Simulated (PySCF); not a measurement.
# C6H8N2O: a tour of settings, part 2 of 2

PySCF 2.14.0. Atoms count from 0. Earlier steps stand in the parts before.

### 5 J couplings: OLYP/def2-SVPD

Job settings and geometry (Å):

```
{"job": {"kind": "j", "xc": "OLYP", "basis": "def2-SVPD"}, "charge": 0, "multiplicity": 1}
N     -3.559318    -0.773622    -0.936630
C     -2.718568    -0.371594    -0.273092
C     -1.637757     0.119123     0.532620
C     -0.471956    -0.884915     0.681407
C      0.433798     0.047194    -0.153157
C      1.678299     0.509534     0.586368
N      2.670560    -0.411171     0.600556
O      1.774523     1.580304     1.138706
C     -0.692939     1.087988    -0.214313
H     -2.038275     0.500869     1.473740
H     -0.142471    -1.009897     1.711219
H     -0.657589    -1.863662     0.241845
H      0.713371    -0.369024    -1.121865
H      3.524896    -0.199118     1.088564
H      2.585712    -1.299679     0.141352
H     -1.017651     1.366953    -1.214127
H     -0.451634     1.982748     0.356359
```

Method: OLYP/def2-SVPD indirect spin-spin coupling, non-relativistic, gas phase.

Log:

```text
coarse grid: 14688 points
cycle   1  E = -417.4914261200  dE =  1.223e+00  |g| = 9.551e-01  |ddm| = 7.134e+00
cycle   2  E = -414.8248113656  dE =  2.667e+00  |g| = 3.114e+00  |ddm| = 4.987e+01
cycle   3  E = -417.6034038386  dE = -2.779e+00  |g| = 6.038e-01  |ddm| = 4.979e+01
cycle   4  E = -417.6773315939  dE = -7.393e-02  |g| = 2.892e-01  |ddm| = 1.617e+00
cycle   5  E = -417.6825125705  dE = -5.181e-03  |g| = 2.370e-01  |ddm| = 7.174e-01
cycle   6  E = -417.6945766725  dE = -1.206e-02  |g| = 5.309e-02  |ddm| = 3.664e-01
cycle   7  E = -417.6951840374  dE = -6.074e-04  |g| = 1.459e-02  |ddm| = 1.271e-01
cycle   8  E = -417.6952324734  dE = -4.844e-05  |g| = 4.577e-03  |ddm| = 4.514e-02
cycle   9  E = -417.6952370152  dE = -4.542e-06  |g| = 1.234e-03  |ddm| = 1.416e-02
final grid: 143416 points
cycle  10  E = -417.7449038093  dE = -1.502e-05  |g| = 2.302e-02  |ddm| = 4.313e-01
cycle  11  E = -417.7441404307  dE =  7.634e-04  |g| = 6.506e-02  |ddm| = 1.252e-01
cycle  12  E = -417.7450046519  dE = -8.642e-04  |g| = 4.928e-03  |ddm| = 9.626e-02
cycle  13  E = -417.7450105512  dE = -5.899e-06  |g| = 1.110e-03  |ddm| = 9.895e-03
cycle  14  E = -417.7450107268  dE = -1.756e-07  |g| = 7.181e-04  |ddm| = 2.775e-03
cycle  15  E = -417.7450108364  dE = -1.095e-07  |g| = 1.929e-04  |ddm| = 1.287e-03
cycle  16  E = -417.7450108448  dE = -8.439e-09  |g| = 4.658e-05  |ddm| = 5.199e-04
cycle  17  E = -417.7450108453  dE = -4.727e-10  |g| = 1.590e-05  |ddm| = 1.355e-04
converged SCF energy = -417.7450108453

Indirect spin-spin couplings (Hz)
  i      j    bonds     total        FC       PSO       DSO        SD
  0 N    9 H    3     -3.057    -2.983    -0.274     0.201         -
  0 N   10 H    4     -0.153    -0.147    -0.151     0.145         -
  0 N   16 H    4     -0.173    -0.163    -0.154     0.145         -
  1 C    9 H    2    -14.334   -14.210    -0.166     0.041         -
  1 C   10 H    3      5.817     5.878     0.172    -0.232         -
  1 C   11 H    3      8.341     8.195    -0.166     0.311         -
  1 C   12 H    4     -0.219    -0.228    -0.013     0.022         -
  1 C   15 H    3      8.603     8.457    -0.157     0.302         -
  1 C   16 H    3      6.498     6.554     0.178    -0.234         -
  2 C    9 H    1    171.169   169.669     0.371     1.129         -
  2 C   10 H    2     -6.443    -6.692     0.269    -0.019         -
  2 C   11 H    2     -6.630    -6.865     0.305    -0.071         -
  2 C   12 H    3      2.497     2.632     0.088    -0.223         -
  2 C   13 H    5     -0.207    -0.137     0.233    -0.302         -
  2 C   15 H    2     -6.474    -6.718     0.323    -0.079         -
  2 C   16 H    2     -6.638    -6.891     0.264    -0.011         -
  3 C    9 H    2     -6.959    -7.152     0.295    -0.102         -
  3 C   10 H    1    167.139   165.849     0.301     0.989         -
  3 C   11 H    1    170.213   168.950     0.298     0.965         -
  3 C   12 H    2     -7.539    -7.740     0.253    -0.053         -
  3 C   13 H    4     -0.670    -0.592     0.237    -0.315         -
  3 C   14 H    4     -0.189    -0.255    -0.110     0.176         -
  3 C   15 H    3      4.091     4.263     0.184    -0.356         -
  3 C   16 H    3      1.564     1.696     0.120    -0.252         -
  4 C    9 H    3      3.766     3.940     0.115    -0.289         -
  4 C   10 H    2     -6.007    -6.274     0.277    -0.010         -
  4 C   11 H    2     -5.804    -6.022     0.250    -0.032         -
  4 C   12 H    1    164.829   163.190     0.403     1.237         -
  4 C   13 H    3      8.330     8.551     0.327    -0.548         -
  4 C   14 H    3      0.150     0.117    -0.201     0.233         -
  4 C   15 H    2     -5.868    -6.025     0.202    -0.045         -
  4 C   16 H    2     -7.766    -8.145     0.354     0.024         -
  5 C   10 H    3      6.861     6.645    -0.210     0.425         -
  5 C   11 H    3      3.464     3.519     0.086    -0.141         -
  5 C   12 H    2     -7.642    -7.595    -0.254     0.207         -
  5 C   13 H    2     -3.315    -2.077    -0.778    -0.460         -
  5 C   14 H    2      1.417     2.681    -0.801    -0.463         -
  5 C   15 H    3      3.679     3.747     0.097    -0.164         -
  5 C   16 H    3      7.739     7.892    -0.425     0.271         -
  6 N    9 H    5     -0.260    -0.272    -0.077     0.089         -
  6 N   12 H    3     -0.500    -0.488     0.028    -0.040         -
  6 N   13 H    1   -105.954  -103.670    -1.944    -0.340         -
  6 N   14 H    1   -104.820  -102.363    -2.106    -0.351         -
  6 N   16 H    4      0.262     0.223    -0.080     0.119         -
  7 O    9 H    5     -0.159    -0.151    -0.019     0.012         -
  7 O   11 H    4     -0.183    -0.263    -0.130     0.211         -
  7 O   12 H    3     -1.598    -1.960     0.103     0.259         -
  7 O   13 H    3      0.899    -0.475     1.297     0.076         -
  7 O   14 H    3     -1.472    -2.918     0.994     0.453         -
  7 O   16 H    4      0.384     0.238     0.400    -0.253         -
  8 C    9 H    2     -6.668    -6.891     0.321    -0.098         -
  8 C   10 H    3      1.311     1.442     0.136    -0.268         -
  8 C   11 H    3      4.149     4.331     0.166    -0.348         -
  8 C   12 H    2     -5.821    -5.954     0.198    -0.064         -
  8 C   13 H    4      1.651     1.770     0.255    -0.375         -
  8 C   14 H    4      0.598     0.694     0.157    -0.253         -
  8 C   15 H    1    171.589   170.275     0.339     0.975         -
  8 C   16 H    1    171.288   170.092     0.179     1.017         -
  9 H   10 H    3      7.703     7.460    -0.239     0.482         -
  9 H   11 H    3      3.082     3.623     1.429    -1.970         -
  9 H   12 H    4     -1.687    -1.049     1.515    -2.153         -
  9 H   13 H    6     -0.198     0.055     0.742    -0.995         -
  9 H   14 H    6     -0.244    -0.012     0.712    -0.944         -
  9 H   15 H    3      3.019     3.553     1.431    -1.965         -
  9 H   16 H    3      8.419     8.163    -0.258     0.515         -
 10 H   11 H    2    -14.117   -13.760     1.665    -2.022         -
 10 H   12 H    3      4.868     5.441     1.505    -2.079         -
 10 H   15 H    4     -1.329    -0.680     1.563    -2.212         -
 11 H   12 H    3      8.581     8.330    -0.265     0.515         -
 11 H   13 H    5     -0.251     0.081     0.965    -1.297         -
 11 H   14 H    5      0.241     0.026    -0.612     0.827         -
 11 H   15 H    4      0.541     0.894     0.864    -1.216         -
 11 H   16 H    4     -1.359    -0.712     1.542    -2.190         -
 12 H   13 H    4     -0.417     0.108     1.474    -1.998         -
 12 H   14 H    4      0.252    -0.203    -1.243     1.698         -
 12 H   15 H    3      7.241     7.024    -0.246     0.463         -
 12 H   16 H    3      4.663     5.230     1.495    -2.061         -
 13 H   14 H    2     -0.416     0.261     5.092    -5.768         -
 13 H   15 H    5     -0.283     0.091     1.031    -1.405         -
 13 H   16 H    5     -0.332     0.025     0.917    -1.274         -
 14 H   15 H    5     -0.234    -0.006     0.679    -0.907         -
 14 H   16 H    5     -0.381    -0.005     0.999    -1.375         -
 15 H   16 H    2    -14.653   -14.281     1.637    -2.009         -
```

Run time: 2.3 min. Hardware: 1 thread, shared host.

The basis is not made for couplings: without tight functions at the nuclei these values are rough.

A choice of the couplings up to four bonds, sorted by the number of bonds, with means over like pairs; isotopes 13C, 1H, 15N, 17O:

```tsv
pair	bonds	J (Hz)	Fermi contact (Hz)	dihedral (°)
C2–H9	1	171.2	169.7	–
C3–H11	1	170.9	169.6	–
C3–H10	1	169.2	168.0	–
C4–H12	1	164.8	163.2	–
N6–H13	1	-106.0	-103.7	–
N6–H14	1	-104.8	-102.4	–
H10–H11	2	-14.4	-14.0	–
C1–H9	2	-14.3	-14.2	–
C5–H12	2	-7.6	-7.6	–
C4–H10	2	-6.9	-7.2	–
C3–H9	2	-6.8	-7.0	–
C3–H12	2	-6.7	-6.8	–
C2–H11	2	-6.6	-6.8	–
C2–H10	2	-6.5	-6.8	–
C4–H11	2	-5.8	-6.0	–
C1–H11	3	8.5	8.3	-6
C4–H13	3	8.3	8.6	-178
H9–H10	3	8.1	7.8	-5
H11–H12	3	7.9	7.7	4
C5–H10	3	7.3	7.3	5
C1–H10	3	6.2	6.2	-132
H10–H12	3	4.8	5.3	132
C3–H15	3	4.1	4.3	–
C4–H9	3	3.8	3.9	–
H9–H12	4	-1.7	-1.0	–
H10–H15	4	-1.3	-0.7	–
```

The spin-dipole term was not solved, so all couplings lack that part.

The response was solved for the nuclei of H alone, so couplings that need other nuclei can be missing.

Quadrupole couplings from the field gradients of the same density:

```tsv
atom	isotope	eQq/h (MHz)	η
O7	17O	8.629	0.07
N6	14N	-4.371	0.03
N0	14N	-3.571	0.02
```

Shifts (PBE0/pcSseg-1, scaled to CDCl3 for protons on carbon, raw for the others) and these couplings together give the proton spectrum at 500 MHz below.

1H NMR δ 4.55 (br, 1H), 4.46 (br, 1H), 2.86 (m, 1H), 2.82 (m, 2H), 2.67 (m, 1H), 2.34 (m, 2H).

### 6 Spin-spin couplings: wB97X/MINI

Settings changed since step 5:

```diff
@@ -1,2 +1,2 @@
-{"job": {"kind": "j", "xc": "OLYP", "basis": "def2-SVPD"}, "charge": 0, "multiplicity": 1}
+{"job": {"kind": "j", "xc": "wB97X", "basis": "MINI", "scf": {"guess": "atom"}}, "charge": 0, "multiplicity": 1}
 N     -3.559318    -0.773622    -0.936630
```

Method: wB97X/MINI indirect spin-spin coupling, non-relativistic, gas phase.

Log:

```text
final grid: 143416 points
cycle   1  E = -414.5815002148  dE =  3.662e+00  |g| = 7.651e-01  |ddm| = 6.264e+00
cycle   2  E = -414.5126912723  dE =  6.881e-02  |g| = 1.027e+00  |ddm| = 2.352e+00
cycle   3  E = -414.7876825031  dE = -2.750e-01  |g| = 6.779e-02  |ddm| = 1.288e+00
cycle   4  E = -414.7890185657  dE = -1.336e-03  |g| = 3.749e-02  |ddm| = 1.460e-01
cycle   5  E = -414.7894415862  dE = -4.230e-04  |g| = 9.704e-03  |ddm| = 7.169e-02
cycle   6  E = -414.7894700609  dE = -2.847e-05  |g| = 3.780e-03  |ddm| = 1.691e-02
cycle   7  E = -414.7894755983  dE = -5.537e-06  |g| = 8.829e-04  |ddm| = 8.487e-03
cycle   8  E = -414.7894759444  dE = -3.461e-07  |g| = 2.906e-04  |ddm| = 2.384e-03
cycle   9  E = -414.7894759776  dE = -3.323e-08  |g| = 5.326e-05  |ddm| = 7.166e-04
cycle  10  E = -414.7894759790  dE = -1.323e-09  |g| = 8.664e-06  |ddm| = 1.635e-04
cycle  11  E = -414.7894759790  dE = -2.763e-11  |g| = 4.232e-06  |ddm| = 2.147e-05
converged SCF energy = -414.7894759790

Indirect spin-spin couplings (Hz)
  i      j    bonds     total        FC       PSO       DSO        SD
  0 N    9 H    3     -0.484    -0.722     0.065     0.173         -
  0 N   10 H    4      0.186     0.005     0.051     0.130         -
  0 N   11 H    4      0.317     0.075     0.225     0.016         -
  0 N   12 H    5      0.157    -0.002     0.119     0.040         -
  0 N   15 H    4      0.313     0.075     0.220     0.018         -
  0 N   16 H    4      0.183     0.005     0.047     0.130         -
  1 C    9 H    2     -5.794    -5.855    -0.018     0.080         -
  1 C   10 H    3      2.499     2.612     0.105    -0.218         -
  1 C   11 H    3      2.824     2.490     0.036     0.298         -
  1 C   13 H    6     -0.155    -0.001     0.062    -0.216         -
  1 C   15 H    3      2.823     2.495     0.038     0.290         -
  1 C   16 H    3      2.598     2.709     0.107    -0.218         -
  2 C    9 H    1     75.283    73.877     0.104     1.302         -
  2 C   10 H    2     -2.651    -2.908     0.240     0.018         -
  2 C   11 H    2     -2.895    -3.058     0.193    -0.031         -
  2 C   12 H    3      1.358     1.590    -0.031    -0.202         -
  2 C   13 H    5     -0.201     0.025     0.066    -0.292         -
  2 C   15 H    2     -2.842    -3.011     0.208    -0.039         -
  2 C   16 H    2     -2.545    -2.815     0.243     0.027         -
  3 C    9 H    2     -3.107    -3.221     0.176    -0.062         -
  3 C   10 H    1     72.878    71.940    -0.240     1.178         -
  3 C   11 H    1     72.962    72.035    -0.230     1.156         -
  3 C   12 H    2     -3.043    -3.184     0.156    -0.015         -
  3 C   13 H    4     -0.419    -0.163     0.044    -0.300         -
  3 C   15 H    3      1.840     2.202    -0.034    -0.328         -
  3 C   16 H    3      0.904     1.186    -0.055    -0.228         -
  4 C    9 H    3      1.712     2.005    -0.030    -0.263         -
  4 C   10 H    2     -2.592    -2.816     0.193     0.031         -
  4 C   11 H    2     -2.703    -2.887     0.174     0.010         -
  4 C   12 H    1     73.789    72.445    -0.077     1.421         -
  4 C   13 H    3      3.452     3.974    -0.006    -0.515         -
  4 C   14 H    3     -0.038    -0.195    -0.086     0.242         -
  4 C   15 H    2     -2.649    -2.778     0.131    -0.002         -
  4 C   16 H    2     -2.705    -2.992     0.224     0.063         -
  5 C   10 H    3      2.299     1.818     0.070     0.411         -
  5 C   11 H    3      1.386     1.420     0.094    -0.128         -
  5 C   12 H    2     -3.221    -3.538     0.077     0.239         -
  5 C   13 H    2     -2.707    -1.390    -0.939    -0.378         -
  5 C   14 H    2     -0.919     0.326    -0.853    -0.392         -
  5 C   15 H    3      1.475     1.563     0.059    -0.147         -
  5 C   16 H    3      2.498     2.468    -0.245     0.275         -
  6 N   12 H    3      0.212     0.194     0.064    -0.046         -
  6 N   13 H    1    -39.405   -37.770    -1.142    -0.494         -
  6 N   14 H    1    -40.043   -38.408    -1.121    -0.515         -
  7 O   11 H    4      0.160    -0.064     0.034     0.190         -
  7 O   12 H    3      0.272    -0.256     0.307     0.221         -
  7 O   13 H    3      2.758     0.621     2.089     0.048         -
  7 O   14 H    3      2.802     0.420     1.975     0.407         -
  7 O   15 H    4      0.204     0.005     0.095     0.103         -
  7 O   16 H    4      0.519     0.512     0.244    -0.238         -
  8 C    9 H    2     -3.002    -3.130     0.186    -0.058         -
  8 C   10 H    3      0.776     1.070    -0.051    -0.243         -
  8 C   11 H    3      1.815     2.183    -0.048    -0.320         -
  8 C   12 H    2     -2.808    -2.878     0.096    -0.026         -
  8 C   13 H    4      0.156     0.471     0.046    -0.361         -
  8 C   15 H    1     73.849    72.896    -0.209     1.162         -
  8 C   16 H    1     72.238    71.248    -0.213     1.203         -
  9 H   10 H    3      3.928     3.507    -0.156     0.576         -
  9 H   11 H    3      0.936     2.276     0.440    -1.780         -
  9 H   12 H    4     -1.907    -0.386     0.492    -2.013         -
  9 H   13 H    6     -0.740     0.029     0.183    -0.953         -
  9 H   14 H    6     -0.677    -0.004     0.228    -0.900         -
  9 H   15 H    3      0.947     2.276     0.447    -1.776         -
  9 H   16 H    3      4.033     3.577    -0.155     0.611         -
 10 H   11 H    2     -8.691    -7.612     0.426    -1.504         -
 10 H   12 H    3      2.042     3.469     0.454    -1.880         -
 10 H   13 H    5     -0.490     0.120     0.067    -0.677         -
 10 H   14 H    5      0.303    -0.018    -0.106     0.427         -
 10 H   15 H    4     -1.926    -0.336     0.476    -2.066         -
 10 H   16 H    4     -0.528    -0.037     0.089    -0.580         -
 11 H   12 H    3      4.327     3.890    -0.179     0.616         -
 11 H   13 H    5     -0.995     0.048     0.177    -1.220         -
 11 H   14 H    5      0.654     0.005    -0.164     0.813         -
 11 H   15 H    4     -0.507     0.383     0.230    -1.120         -
 11 H   16 H    4     -1.909    -0.329     0.463    -2.044         -
 12 H   13 H    4     -1.849    -0.196     0.223    -1.876         -
 12 H   14 H    4      1.226    -0.083    -0.388     1.698         -
 12 H   15 H    3      3.967     3.597    -0.187     0.558         -
 12 H   16 H    3      2.030     3.462     0.433    -1.866         -
 13 H   14 H    2     -6.066    -2.670     1.670    -5.066         -
 13 H   15 H    5     -1.024     0.075     0.238    -1.337         -
 13 H   16 H    5     -0.999     0.044     0.183    -1.226         -
 14 H   15 H    5     -0.656     0.002     0.199    -0.857         -
 14 H   16 H    5     -1.109    -0.056     0.257    -1.310         -
 15 H   16 H    2     -8.646    -7.574     0.417    -1.489         -
```

It took 23 s on 1 thread, shared host.

This basis has no tight s functions, so the Fermi-contact terms are rough.

This run: J(C2,H9) 75.3 Hz, J(C4,H12) 73.8 Hz, J(C3,H11) 73.4 Hz (means over like pairs).

### 7 Comparing the runs: electronic excitations

Excitations and ground-state properties, with basis size and wall time:

```tsv
run	lowest singlet (eV)	brightest (eV)	f	gap (eV)	α (Å³)	μ (D)	functions	time
OLYP/STO-3G	5.14	8.58	0.074	5.00	5.74	3.90	53	38 s
LC-wPBE/6-31G*	5.90	8.55	0.166	13.25	9.75	4.43	142	1.8 min
```

### 8 Comparing the runs: spin-spin couplings

Couplings (Hz), each a mean over the pairs like the one named, with basis size and wall time:

```tsv
run	C2–H9	C3–H11	C3–H10	C4–H12	N6–H13	N6–H14	H10–H11	functions	time
OLYP/def2-SVPD	171.2	170.9	169.2	164.8	-106.0	-104.8	-14.4	247	2.3 min
wB97X/MINI	75.3	73.4	72.6	73.8	-39.4	-40.0	-8.7	53	23 s
```

### 9 Outcome

The summary covers parts 1 to 2.

| quantity | value |
| --- | --- |
| lowest singlet (OLYP/STO-3G) | 5.14 eV (241 nm), f = 0.003 |
| brightest single state of those computed | state 6, 8.58 eV, f = 0.074 |
| lowest triplet | 4.66 eV |
| 13C shifts against TMS (PBE0/pcSseg-1, means over atoms taken as alike) | 174.2, 128.5, 34.9, 28.8, 16.6 ppm |
| 1H shifts against TMS (PBE0/pcSseg-1, means over atoms taken as alike) | 4.55, 4.46, 2.92, 2.88, 2.72, 2.37 ppm |
| 15N shifts against NH3 (PBE0/pcSseg-1) | 300.6, 110.3 ppm |
| 17O shifts against H2O (PBE0/pcSseg-1) | 413.7 ppm |
| largest coupling of the table (OLYP/def2-SVPD) | 1J(C,H) C2–H9, 171.2 Hz |
| range of the lowest singlet | 5.14 to 5.90 eV |
| range of J(C2,H9), mean over like pairs | 75.3 to 171.2 Hz |
| property runs in this session | 5, of which 0 failed and 2 gave unsound results |

What this shows: Single values in the summary come from the first run of each kind that ended normally (OLYP/STO-3G; PBE0/pcSseg-1; OLYP/def2-SVPD), which need not be the best level. A minimal basis gives no usable values, so read them as a test of settings alone. The first singlet state (HOMO→LUMO 0.78, HOMO→LUMO+1 0.22) lies at 5.14 eV and is weak; of the 25 states computed, the strongest absorption comes from state 6 at 8.58 eV. The lowest triplet lies 0.48 eV below the lowest singlet (triplets in Tamm-Dancoff, singlets in full TDDFT). States above −ε(HOMO) lie where TDDFT describes them poorly and they hang on the basis; the brightest is among them. The basis of OLYP/STO-3G has no diffuse functions, so Rydberg states are missing and the high states are unreliable. The most deshielded carbon is C5 (amide carbonyl carbon), at 174.2 ppm: it is a carbonyl in resonance with an O or N lone pair, the region of acids, esters and amides. At PBE0/pcSseg-1: The widest tensor belongs to O7: span 720 ppm, with a paramagnetic part of -478 ppm. Of the pairs tabulated at OLYP/def2-SVPD, C2–H9 couples most strongly (171.2 Hz; Fermi contact 169.7 Hz). Couplings across rotatable bonds belong to this one conformer; where others are populated, the observed values are averages. The coupling C2–H9, as a mean over pairs of its kind, runs from 75.3 Hz (wB97X/MINI) to 171.2 Hz (OLYP/def2-SVPD). Couplings from bases without tight functions are rough.
